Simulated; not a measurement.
**NaB3Te: one candidate structure**

Aim: relax NaB3Te from this start, KCrF3 type (I4/mcm, No. 140), and see where it ends.

Method: DFT PBE, scalar-relativistic, plane waves, PAW.

**1. The starting structure**

It takes space group I4/mcm (No. 140, tetragonal). The conventional cell has a = 5.867 Å, b = 5.867 Å, c = 7.776 Å, α = 90.00°, β = 90.00°, γ = 90.00°. Na (site symmetry 422) has 12 B at 2.85 to 2.93 Å as nearest neighbours. Around B (site symmetry -42m) lie 2 Te at 1.94 Å. B (site symmetry m2m) has 1 Te at 1.92 Å as nearest neighbours. Te (site symmetry mmm) is surrounded by 4 B at 1.92 to 1.94 Å.

Coordinates:

```
Na B Te
1.0
    -2.93344    2.93344    3.88809
     2.93344   -2.93344    3.88809
     2.93344    2.93344   -3.88809
Na B Te
2 6 2
Direct
  0.25000 0.25000 0.00000
  0.75000 0.75000 0.00000
  0.75000 0.25000 0.50000
  0.25000 0.75000 0.50000
  0.73200 0.23200 0.96400
  0.23200 0.26800 0.50000
  0.26800 0.76800 0.03600
  0.76800 0.73200 0.50000
  0.50000 0.00000 0.50000
  0.00000 0.50000 0.50000
```

**2. Quick check of gap, pressure and forces**

The input, input.yaml:

```yaml
crystal:
  lattice:
    - [-2.9334373828, 2.9334373828, 3.8880949965]
    - [2.9334373828, -2.9334373828, 3.8880949965]
    - [2.9334373828, 2.9334373828, -3.8880949965]
  atoms:
    - { symbol: Na, position: [0.25, 0.25, 0.0] }
    - { symbol: Na, position: [0.75, 0.75, 0.0] }
    - { symbol: B, position: [0.75, 0.25, 0.5] }
    - { symbol: B, position: [0.25, 0.75, 0.5] }
    - { symbol: B, position: [0.732, 0.232, 0.964] }
    - { symbol: B, position: [0.232, 0.268, 0.5] }
    - { symbol: B, position: [0.268, 0.768, 0.036] }
    - { symbol: B, position: [0.768, 0.732, 0.5] }
    - { symbol: Te, position: [0.5, 0.0, 0.5] }
    - { symbol: Te, position: [0.0, 0.5, 0.5] }
basis:
  ecutwfc: 420
kpoints:
  mp_grid: { grid: [4, 4, 4] }
hamiltonian:
  xc: pbe
scf:
  occupations: { method: gaussian, width: 0.1 }
  lower_state_search: "off"
output:
  forces: true
  stress: true
  eigenvalues: true
```

The run is started by

```console
> dft run input.yaml --threads 1 --pin off --max-ram 2560MiB --backend cpu --events-out ev --progress --plain --runs-dir out
```

Log (excerpt; [...] marks lines left out):

```text
[...]
SCF converged after 7 iterations
Free energy (F): -17841.440131 eV
[...]
E sigma→0 (E₀):  -17841.423304 eV
Entropy (-TS):   -0.033655 eV (-3.365 meV/atom)
Fermi energy:    9.818264 eV
[...]
--- Forces (eV/Å), atoms counted from 1 ---
  atom   1  Na     0.00000000     0.00000000     0.00000000
  atom   2  Na    -0.00000000     0.00000000     0.00000000
  atom   3  B      0.00000000     0.00000000     0.00000000
  atom   4  B     -0.00000000     0.00000000     0.00000000
  atom   5  B      3.39185544     3.39185544     0.00000000
  atom   6  B     -3.39185544     3.39185544     0.00000000
  atom   7  B     -3.39185544    -3.39185544     0.00000000
  atom   8  B      3.39185544    -3.39185544     0.00000000
[...]
--- Stress (GPa, compression-positive) ---
       39.060233       0.000000       0.000000
        0.000000      39.060233       0.000000
       -0.000000      -0.000000      58.438816
  P = ⅓ Tr σ = 45.5198 GPa (455.198 kbar)
--- Band table (eV; the first three rows and the last of 13) ---
[...]
```

Run time: 4.4 s. Hardware: 1 thread of Arm Neoverse V2, shared host; peak memory 0.4 GiB.

From the probe: pressure 45.5 GPa, largest force 4.80 eV/Å, gap on this mesh none (metal). Stress or forces are large, so a loose relaxation on a coarse mesh comes first.

**3. A loose first relaxation**

Edit input.yaml of step 2 so:

```diff
@@ -29 +29,6 @@
   eigenvalues: true
+relax:
+  adjacent_minimum: "off"
+  f_tol: 0.04
+  max_steps: 70
+  cell: { stress_tol: 0.4 }
```

The run is started by

```console
> dft run input.yaml --threads 1 --pin off --max-ram 2560MiB --backend cpu --events-out ev --progress --plain --runs-dir out
```

Log:

```text
Warning: RAYON_NUM_THREADS=1 ignored (pool sized by the plan → 1); use --threads N
Engine: dft, aarch64-unknown-linux-gnu
Pseudopotentials: kind: paw
Pseudopotential: Na, paw, valence charge 9, recommended cutoff 420 eV (normal), Na.paw
Pseudopotential: B, paw, valence charge 3, recommended cutoff 420 eV (normal), B.paw
Pseudopotential: Te, paw, valence charge 16, recommended cutoff 420 eV (normal), Te.paw
Functional definition: PBE
  parameter kappa = 0.804
  parameter beta = 0.06672455060314922
  exchange = pbe_x(kappa = kappa, mu = beta*pi^2/3)
  correlation = pbe_c(beta = beta)
Crystal: 10 atoms, lattice volume = 133.829 Å³
Basis set: ecut = 420 eV, 2621 PW (Γ), exchange–correlation on 80×80×80 points (8 copies of the dense FFT grid, shifted against one another)
Bands: 44, of which v1, the nominal top of the filled ones, is band 34 counted from 1 (33 counted from 0)
Symmetry: 16 space group operations
Space group: I4/mcm (ITA 140), of the structure as read, at distance tolerance 5.1e-5 Å
k-points: 13 of 64
Non-local potential: Na, projectors of the file, l = 0: 3, l = 1: 2, l = 2: 1
Non-local potential: B, projectors of the file, l = 0: 2, l = 1: 2, l = 2: 1
Non-local potential: Te, projectors of the file, l = 0: 2, l = 1: 2, l = 2: 2, l = 3: 2
PAW form: soft (Blöchl's): semilocal exchange-correlation on the pseudo side does not see the compensation charge
PAW one-centre angular grid: Na, 110 points (default); XC on 64 Gauss nodes
PAW one-centre angular grid: B, 110 points (default); XC on 64 Gauss nodes
PAW one-centre angular grid: Te, 590 points (default); XC on 64 Gauss nodes
Initial density: superposition of atomic densities (neutral atoms: chi_scale 0, normalization atom), corrected by the library's trained network
Initial wavefunctions: pseudopotential atomic-orbital guess
Functional: x = pbe(κ = 0.804, μ = 0.2195149727645171), c = pbe(β = 0.06672455060314922)
SCF iter   1: F=—  HF=-17841.450398 eV  |F-HF|=—  |Δ(HF+E_count)|=         —  Δρ=8.47e-3  dr2=6.18e-2  ethr=1.77e-3  ⟨swp⟩=10.4  Hψ=3008  notcnv=0  defer=2
preconditioner: auto → Kerker (q_TF=auto, 2.437 Å⁻¹)  [metal: Δε(μ)=0.007 eV  Ē_g=8.381 eV  σ=0.100 eV  W_gap=0.04  n_scr=26 (ndim 8)  ℏωp=18.2 eV  f_vac=0.000  D(μ)=7.35/eV (n_scr^D=62)]
SCF iter   2: F=—  HF=-17841.443446 eV  |F-HF|=—  |Δ(HF+E_count)|=   6.95e-3  Δρ=4.84e-3  dr2=2.15e-2  ethr=9.09e-5  ⟨swp⟩=1.0  Hψ=676  notcnv=0  defer=2
SCF iter   3: F=—  HF=-17841.440207 eV  |F-HF|=—  |Δ(HF+E_count)|=   3.24e-3  Δρ=6.28e-4  dr2=7.31e-4  ethr=3.16e-5  ⟨swp⟩=2.6  Hψ=724  notcnv=0  defer=2
SCF iter   4: F=—  HF=-17841.440142 eV  |F-HF|=—  |Δ(HF+E_count)|=   6.44e-5  Δρ=3.13e-4  dr2=1.58e-4  ethr=1.08e-6  ⟨swp⟩=2.0  Hψ=721  notcnv=0  defer=2
SCF iter   5: F=—  HF=-17841.440140 eV  |F-HF|=—  |Δ(HF+E_count)|=   2.53e-6  Δρ=5.68e-5  dr2=5.55e-6  ethr=2.32e-7  ⟨swp⟩=2.2  Hψ=707  notcnv=0  defer=2
SCF iter   6: F=—  HF=-17841.440132 eV  |F-HF|=—  |Δ(HF+E_count)|=   8.22e-6  Δρ=1.76e-5  dr2=5.86e-7  ethr=8.16e-9  ⟨swp⟩=2.0  Hψ=982  notcnv=0  defer=2
SCF iter   7: F=-17841.440131 eV  HF=-17841.440131 eV  |F-HF|=2.88e-8  |Δ(HF+E_count)|=   1.57e-7  Δρ=5.67e-6  dr2=7.58e-8  ethr=1.47e-10  ⟨swp⟩=10.5  Hψ=2740  notcnv=0
SCF 1 converged in 7 iterations: F = -17841.440131 eV  dr2 = 7.58e-8
relax step   1: F+E_penalty+E_count = -17841.44013143 eV  Δ(F+E_penalty+E_count) = +0.000e0 eV  max|allowed force component| = 3.392e0 eV/Å  Δτ_max = 0.0000 Å  P = +45.520 GPa  Ω = 133.829 Å³  (7 SCF iters, dr2 threshold 1.00e-7 eV, accepted)
Crystal: 10 atoms, lattice volume = 149.190 Å³
Basis set: ecut = 420 eV, 2909 PW (Γ), exchange–correlation on 80×80×80 points (8 copies of the dense FFT grid, shifted against one another)
Initial density: handed on by an earlier stage of this run
Initial wavefunctions: those handed on with the density
iter 1 solved again at ethr=3.97e-4 eV; its pass at ethr=3.10e-3 eV (dr2=2.70e-1 eV) is discarded
SCF iter   1: F=—  HF=-17845.731840 eV  |F-HF|=—  |Δ(HF+E_count)|=         —  Δρ=1.35e-2  dr2=2.79e-1  ethr=3.97e-4  ⟨swp⟩=1.5  Hψ=2759  notcnv=0
preconditioner: auto → Kerker (q_TF=auto, 2.393 Å⁻¹)  [metal: Δε(μ)=0.056 eV  Ē_g=7.922 eV  σ=0.100 eV  W_gap=0.31  n_scr=26 (ndim 8)  ℏωp=17.2 eV  f_vac=0.000  D(μ)=5.91/eV (n_scr^D=58)]
SCF iter   2: F=—  HF=-17845.664888 eV  |F-HF|=—  |Δ(HF+E_count)|=   6.70e-2  Δρ=7.49e-3  dr2=8.85e-2  ethr=3.97e-4  ⟨swp⟩=2.2  Hψ=661  notcnv=0
SCF iter   3: F=—  HF=-17845.635330 eV  |F-HF|=—  |Δ(HF+E_count)|=   2.96e-2  Δρ=8.36e-4  dr2=1.11e-3  ethr=1.30e-4  ⟨swp⟩=2.0  Hψ=901  notcnv=0
SCF iter   4: F=—  HF=-17845.635375 eV  |F-HF|=—  |Δ(HF+E_count)|=   4.48e-5  Δρ=2.95e-4  dr2=2.48e-4  ethr=1.63e-6  ⟨swp⟩=2.6  Hψ=1012  notcnv=0
SCF iter   5: F=—  HF=-17845.635373 eV  |F-HF|=—  |Δ(HF+E_count)|=   1.26e-6  Δρ=1.18e-4  dr2=4.42e-5  ethr=3.65e-7  ⟨swp⟩=2.3  Hψ=911  notcnv=0
SCF iter   6: F=—  HF=-17845.635363 eV  |F-HF|=—  |Δ(HF+E_count)|=   1.09e-5  Δρ=3.90e-5  dr2=4.45e-6  ethr=6.50e-8  ⟨swp⟩=2.6  Hψ=899  notcnv=0
SCF iter   7: F=-17845.635361 eV  HF=-17845.635361 eV  |F-HF|=8.69e-8  |Δ(HF+E_count)|=   1.17e-6  Δρ=1.58e-5  dr2=2.14e-7  ethr=1.47e-9  ⟨swp⟩=7.0  Hψ=2568  notcnv=0
SCF 2 converged in 7 iterations: F = -17845.635361 eV  dr2 = 2.14e-7
relax step   2: F+E_penalty+E_count = -17845.63536127 eV  Δ(F+E_penalty+E_count) = -4.195e0 eV  max|allowed force component| = 1.374e0 eV/Å  Δτ_max = 0.0640 Å  P = +23.358 GPa  Ω = 149.190 Å³  energy of the carried Pulay correction = -1.081e-2 eV  (7 SCF iters, dr2 threshold 1.00e-6 eV, accepted)
Crystal: 10 atoms, lattice volume = 165.253 Å³
Basis set: ecut = 420 eV, 3247 PW (Γ), exchange–correlation on 80×80×80 points (8 copies of the dense FFT grid, shifted against one another)
iter 1 solved again at ethr=2.43e-4 eV; its pass at ethr=3.10e-3 eV (dr2=1.65e-1 eV) is discarded
SCF iter   1: F=—  HF=-17847.587044 eV  |F-HF|=—  |Δ(HF+E_count)|=         —  Δρ=1.01e-2  dr2=1.75e-1  ethr=2.43e-4  ⟨swp⟩=1.6  Hψ=2706  notcnv=0
preconditioner: auto → Kerker (q_TF=auto, 2.353 Å⁻¹)  [metal: Δε(μ)=0.026 eV  Ē_g=7.464 eV  σ=0.100 eV  W_gap=0.14  n_scr=26 (ndim 8)  ℏωp=16.3 eV  f_vac=0.000  D(μ)=6.78/eV (n_scr^D=58)]
SCF iter   2: F=—  HF=-17847.545636 eV  |F-HF|=—  |Δ(HF+E_count)|=   4.14e-2  Δρ=5.47e-3  dr2=5.18e-2  ethr=2.43e-4  ⟨swp⟩=2.3  Hψ=695  notcnv=0
SCF iter   3: F=—  HF=-17847.529115 eV  |F-HF|=—  |Δ(HF+E_count)|=   1.65e-2  Δρ=6.15e-4  dr2=6.97e-4  ethr=7.62e-5  ⟨swp⟩=2.0  Hψ=818  notcnv=0
SCF iter   4: F=—  HF=-17847.529167 eV  |F-HF|=—  |Δ(HF+E_count)|=   5.21e-5  Δρ=2.20e-4  dr2=1.24e-4  ethr=1.03e-6  ⟨swp⟩=2.1  Hψ=882  notcnv=0
SCF iter   5: F=—  HF=-17847.529179 eV  |F-HF|=—  |Δ(HF+E_count)|=   1.14e-5  Δρ=7.20e-5  dr2=2.25e-5  ethr=1.82e-7  ⟨swp⟩=2.4  Hψ=927  notcnv=0
SCF iter   6: F=—  HF=-17847.529176 eV  |F-HF|=—  |Δ(HF+E_count)|=   2.81e-6  Δρ=2.37e-5  dr2=2.39e-6  ethr=3.31e-8  ⟨swp⟩=2.0  Hψ=742  notcnv=0
SCF iter   7: F=-17847.529175 eV  HF=-17847.529175 eV  |F-HF|=6.54e-8  |Δ(HF+E_count)|=   5.44e-7  Δρ=1.15e-5  dr2=1.82e-7  ethr=1.47e-9  ⟨swp⟩=6.2  Hψ=2365  notcnv=0
SCF 3 converged in 7 iterations: F = -17847.529175 eV  dr2 = 1.82e-7
relax step   3: F+E_penalty+E_count = -17847.52917515 eV  Δ(F+E_penalty+E_count) = -1.894e0 eV  max|allowed force component| = 5.605e-1 eV/Å  Δτ_max = 0.0370 Å  P = +9.885 GPa  Ω = 165.253 Å³  energy of the carried Pulay correction = -2.094e-2 eV  (7 SCF iters, dr2 threshold 1.00e-6 eV, accepted)
[... 11 lines left out ...]
relax step   4: F+E_penalty+E_count = -17848.14546589 eV  Δ(F+E_penalty+E_count) = -6.163e-1 eV  max|allowed force component| = 2.187e-1 eV/Å  Δτ_max = 0.0261 Å  P = +3.159 GPa  Ω = 179.417 Å³  energy of the carried Pulay correction = -2.903e-2 eV  (6 SCF iters, dr2 threshold 1.00e-6 eV, accepted)
[... 11 lines left out ...]
relax step   5: F+E_penalty+E_count = -17848.26075191 eV  Δ(F+E_penalty+E_count) = -1.153e-1 eV  max|allowed force component| = 8.848e-4 eV/Å  Δτ_max = 0.0223 Å  P = -0.448 GPa  Ω = 189.772 Å³  energy of the carried Pulay correction = -3.450e-2 eV  (6 SCF iters, dr2 threshold 1.00e-6 eV, accepted)
[... 13 lines left out ...]
relax step   6: F+E_penalty+E_count = -17848.26361945 eV  Δ(F+E_penalty+E_count) = -2.868e-3 eV  max|allowed force component| = 1.347e-3 eV/Å  Δτ_max = 0.0000 Å  P = +0.057 GPa  Ω = 188.323 Å³  energy of the carried Pulay correction = -3.375e-2 eV  (6 SCF iters, dr2 threshold 8.50e-7 eV, accepted)
[... 12 lines left out ...]
relax step   7: F+E_penalty+E_count = -17848.39093800 eV  Δ(F+E_penalty+E_count) = -1.273e-1 eV  max|allowed force component| = 1.344e-3 eV/Å  Δτ_max = 0.0000 Å  P = +0.845 GPa  Ω = 188.323 Å³  stress off target by 1.18e0 GPa  SCF on the basis re-selected at this cell (its energy is not comparable with the rows above)  (7 SCF iters)
[... 14 lines left out ...]
relax step   8: F+E_penalty+E_count = -17848.39744127 eV  Δ(F+E_penalty+E_count) = -6.503e-3 eV  max|allowed force component| = 2.960e-3 eV/Å  Δτ_max = 0.0002 Å  P = +0.054 GPa  Ω = 190.765 Å³  energy of the carried Pulay correction = -9.928e-4 eV  (6 SCF iters, dr2 threshold 1.00e-6 eV, accepted)
iter 1 solved again at ethr=1.74e-7 eV; its pass at ethr=3.10e-3 eV (dr2=1.18e-4 eV) is discarded
SCF iter   1: F=—  HF=-17848.396834 eV  |F-HF|=—  |Δ(HF+E_count)|=         —  Δρ=2.17e-4  dr2=1.89e-6  ethr=1.74e-7  ⟨swp⟩=3.5  Hψ=3836  notcnv=0
preconditioner: auto → Resta (q_TF=auto, 2.297 Å⁻¹)  ε∞=5.9  [insulator: Δε(μ)=0.176 eV  Ē_g=6.860 eV  σ=0.100 eV  W_gap=0.54  n_scr=50 (ndim 8)  ℏωp=15.2 eV  f_vac=0.000  D(μ)=5.88/eV (n_scr^D=50)  ε∞_Penn≈5.9]
SCF iter   2: F=—  HF=-17848.397992 eV  |F-HF|=—  |Δ(HF+E_count)|=   1.16e-3  Δρ=1.09e-4  dr2=4.84e-7  ethr=2.78e-9  ⟨swp⟩=2.0  Hψ=840  notcnv=0
SCF iter   3: F=—  HF=-17848.398371 eV  |F-HF|=—  |Δ(HF+E_count)|=   3.79e-4  Δρ=3.40e-6  dr2=7.71e-9  ethr=7.12e-10  ⟨swp⟩=2.0  Hψ=1008  notcnv=0
iter 4 did not close the SCF: its close was put off for the readings that it lacked (scf_convergence_deferred on its scf_iter line)
SCF iter   4: F=-17848.398371 eV  HF=-17848.398371 eV  |F-HF|=3.09e-10  |Δ(HF+E_count)|=   3.00e-7  Δρ=8.11e-7  dr2=3.12e-9  ethr=1.13e-11  ⟨swp⟩=3.0  Hψ=958  notcnv=0
iter 5 did not close the SCF: its close was put off for the readings that it lacked (scf_convergence_deferred on its scf_iter line)
SCF iter   5: F=-17848.398371 eV  HF=-17848.398371 eV  |F-HF|=2.58e-10  |Δ(HF+E_count)|=  7.60e-10  Δρ=2.74e-7  dr2=1.43e-10  ethr=4.59e-12  ⟨swp⟩=2.0  Hψ=744  notcnv=0
SCF iter   6: F=-17848.398371 eV  HF=-17848.398371 eV  |F-HF|=2.18e-11  |Δ(HF+E_count)|=  2.95e-10  Δρ=7.72e-8  dr2=2.76e-11  ethr=1.00e-12  ⟨swp⟩=2.5  Hψ=1720  notcnv=0
SCF 9 converged in 6 iterations: F = -17848.398371 eV  dr2 = 2.76e-11
relax step   9: F+E_penalty+E_count = -17848.39837091 eV  Δ(F+E_penalty+E_count) = -9.296e-4 eV  max|allowed force component| = 2.960e-3 eV/Å  Δτ_max = 0.0000 Å  P = +0.052 GPa  Ω = 190.765 Å³  stress off target by 6.19e-2 GPa  SCF on the basis re-selected at this cell (its energy is not comparable with the rows above)  (6 SCF iters)
basis re-selected at this cell: Δ(F+E_penalty+E_count) = -9.296e-4 eV, ΔP = -0.002 GPa vs the last step (what re-selecting the basis moved, of the pressure what is left beyond the Pulay correction that the steps carried, after the strain that the cell walked since its last selection, with what the two solves' SCF thresholds leave and, on support functions, any second-order correction that the steps lacked; it is no measure of the basis error at this ecutwfc). This SCF's stress stands 6.19e-2 GPa from its target on what of the cell is left free (relax.cell.stress_tol is 4.00e-1 GPa) and its largest allowed force component is 2.96e-3 eV/Å (relax.f_tol is 4.00e-2 eV/Å): within both
SCF converged after 6 iterations
Free energy (F): -17848.398371 eV
Harris-Foulkes:  -17848.398371 eV  (|F-HF|=2.18e-11)
Internal energy: -17848.368965 eV  (E = F + TS)
E sigma→0 (E₀):  -17848.383668 eV
Entropy (-TS):   -0.029406 eV (-2.941 meV/atom)
Fermi energy:    5.619945 eV
--- Per-component energies (eV) ---
  E_band       = -1038.809528
  E_kinetic    = 838.577291
  E_local      = -5982.967977  (includes V_loc(G=0)·N_el)
  E_nonlocal   = -302.211578
  E_hartree    = 2889.436119
  E_xc         = -499.970163
  E_vxc        = -512.158303  (∫ρ·V_xc dr)
  E_paw        = -10324.851774  (= ΣΔE_a)
  E_vpaw       = -858.920991  (= ΣTr[D̂ρ^β])
  E_aug_tail   = -0.000312  (compensation charges beyond the density's cutoff)
  E_ewald      = -4466.380571
  E_smearing   = -0.029406  (= −TS)
  E_closure    = 0.000000  (closes the sum)
  Σ components = -17848.398371   (vs F -17848.398371, Δ=0.00e0)
--- Forces (eV/Å), atoms counted from 1 ---
  atom   1  Na     0.00000000    -0.00000000     0.00000000
  atom   2  Na     0.00000000     0.00000000     0.00000000
  atom   3  B      0.00000000     0.00000000     0.00000000
  atom   4  B      0.00000000     0.00000000     0.00000000
  atom   5  B     -0.00296005    -0.00296005    -0.00000000
  atom   6  B      0.00296005    -0.00296005     0.00000000
  atom   7  B      0.00296005     0.00296005     0.00000000
  atom   8  B     -0.00296005     0.00296005     0.00000000
  atom   9  Te    -0.00000000    -0.00000000     0.00000000
  atom  10  Te    -0.00000000     0.00000000    -0.00000000
  max |Σ_I F_I| component: 4.34e-19 eV/Å
--- Stress (GPa, compression-positive) ---
        0.061897      -0.000000      -0.000000
       -0.000000       0.061897       0.000000
        0.000000       0.000000       0.032354
  P = ⅓ Tr σ = 0.0520 GPa (0.520 kbar)
--- Band table (eV; the first three rows and the last of 13) ---
  k-point 0: bands = ["-46.1715", "-46.1714", "-32.5267", "-32.5266", "-32.5263", "-32.5262", "-32.5051", "-32.5051", "-32.5051", "-32.5046", "-32.5046", "-32.5046", "-18.0895", "-18.0895", "-18.0895", "-18.0877", "-18.0877", "-18.0877", "-8.4108", "-7.6091", "-2.2238", "-2.2238", "-2.2215", "-0.2417", "-0.2417", "-0.2408", "1.0324", "1.0330", "2.8165", "3.4681", "3.4690", "3.4690", "6.7157", "6.7160", "7.1006", "7.1006", "7.1009", "7.2500", "7.2505", "7.2505", "8.8907", "9.1427", "9.1427", "9.1437"]
  k-point 1: bands = ["-46.1715", "-46.1714", "-32.5267", "-32.5265", "-32.5264", "-32.5262", "-32.5051", "-32.5050", "-32.5050", "-32.5047", "-32.5047", "-32.5046", "-18.0896", "-18.0896", "-18.0889", "-18.0883", "-18.0875", "-18.0875", "-8.2813", "-7.7487", "-2.3501", "-2.3479", "-1.8786", "-1.3644", "-0.1179", "-0.1169", "1.1153", "2.0042", "3.2736", "4.2357", "4.2366", "4.3478", "4.6599", "6.4046", "6.4053", "6.4395", "6.6902", "6.7401", "7.2163", "7.2166", "8.0968", "8.0977", "9.1121", "9.8472"]
  k-point 2: bands = ["-46.1715", "-46.1715", "-32.5267", "-32.5266", "-32.5264", "-32.5262", "-32.5051", "-32.5049", "-32.5048", "-32.5048", "-32.5048", "-32.5046", "-18.0902", "-18.0898", "-18.0898", "-18.0874", "-18.0874", "-18.0871", "-8.1355", "-7.8731", "-2.7439", "-2.4649", "-2.4627", "0.0182", "0.0193", "0.2865", "1.2045", "1.8486", "2.2924", "3.1032", "5.7876", "5.7886", "5.7939", "5.9500", "5.9509", "6.2664", "6.2666", "6.3049", "6.6652", "7.2568", "7.2571", "8.4260", "8.9786", "9.0822"]
  k-point 12: bands = ["-46.1715", "-46.1715", "-32.5267", "-32.5265", "-32.5263", "-32.5263", "-32.5051", "-32.5049", "-32.5049", "-32.5048", "-32.5048", "-32.5046", "-18.0902", "-18.0898", "-18.0898", "-18.0874", "-18.0874", "-18.0872", "-8.1360", "-7.8726", "-2.7423", "-2.4645", "-2.4645", "0.0177", "0.0177", "0.2883", "1.2046", "1.8468", "2.2941", "3.1028", "5.7892", "5.7892", "5.7944", "5.9493", "5.9493", "6.2659", "6.2659", "6.3056", "6.6655", "7.2573", "7.2573", "8.4230", "8.9737", "9.0834"]
--- Relaxed structure (7 steps of the walk, 7 accepted, 2 SCFs on fresh bases) ---
  F+E_penalty+E_count = -17848.39837091 eV   max|allowed force component| = 2.960e-3 eV/Å   (the final SCF, on the basis selected at the relaxed cell)
  cell:  # Å, volume = 190.7654 Å³
    - [-3.2305440376681416, 3.2305440376681416, 4.5697068746081]
    - [3.2305440376681416, -3.2305440376681416, 4.5697068746081]
    - [3.2305440376681416, 3.2305440376681416, -4.5697068746081]
  atoms:
    - { symbol: Na, position: [0.25, 0.25, -5.890520188126302e-20] }
    - { symbol: Na, position: [0.7500000000000001, 0.7500000000000001, -5.890520188126296e-20] }
    - { symbol: B, position: [0.7500000000000001, 0.25000000000000006, 0.5000000000000001] }
    - { symbol: B, position: [0.25000000000000006, 0.7500000000000001, 0.5000000000000001] }
    - { symbol: B, position: [0.7500366597358142, 0.25003665973581435, 1.0000733194716287] }
    - { symbol: B, position: [0.2500366597358144, 0.2499633402641858, 0.5000000000000001] }
    - { symbol: B, position: [0.24996334026418565, 0.7499633402641857, -7.331947162866892e-5] }
    - { symbol: B, position: [0.7499633402641858, 0.7500366597358146, 0.5000000000000001] }
    - { symbol: Te, position: [0.5000000000000001, -5.91362026729542e-20, 0.5000000000000001] }
    - { symbol: Te, position: [2.310007916914219e-22, 0.5000000000000001, 0.5000000000000001] }
```

Run time: 46 s. Hardware: 1 thread of Arm Neoverse V2, shared host; peak memory 0.46 GiB.

The steps of the relaxation:

```csv
step,E - E(step 1) (eV/cell),largest force component (eV/Å),pressure (GPa),volume (Å³)
1,0.0000,3.3919,45.52,133.83
2,-4.1952,1.3740,23.36,149.19
3,-6.0890,0.5605,9.88,165.25
4,-6.7053,0.2187,3.16,179.42
5,-6.8206,0.0009,-0.45,189.77
6,-6.8235,0.0013,0.06,188.32
7,-6.9508,0.0013,0.84,188.32
8,-6.9573,0.0030,0.05,190.77
9,-6.9582,0.0030,0.05,190.77
```

Step 1 is the start. Steps 7, 9 each repeat the geometry before them on a plane-wave basis chosen anew, so the energy can jump there without any move.

Lengths and angles in the start's conventional setting:

|  | before | after | change |
| --- | --- | --- | --- |
| a (Å) | 5.867 | 6.461 | +10.1 % |
| b (Å) | 5.867 | 6.461 | +10.1 % |
| c (Å) | 7.776 | 9.139 | +17.5 % |
| volume (Å³/atom) | 13.38 | 19.08 | +42.5 % |
| shortest distance (Å) | 1.925 | 2.284 | +18.7 % |
| space group (0.01 Å) | I4/mcm | Pm-3m | changed |

(Part 1 of 2 ends here.)
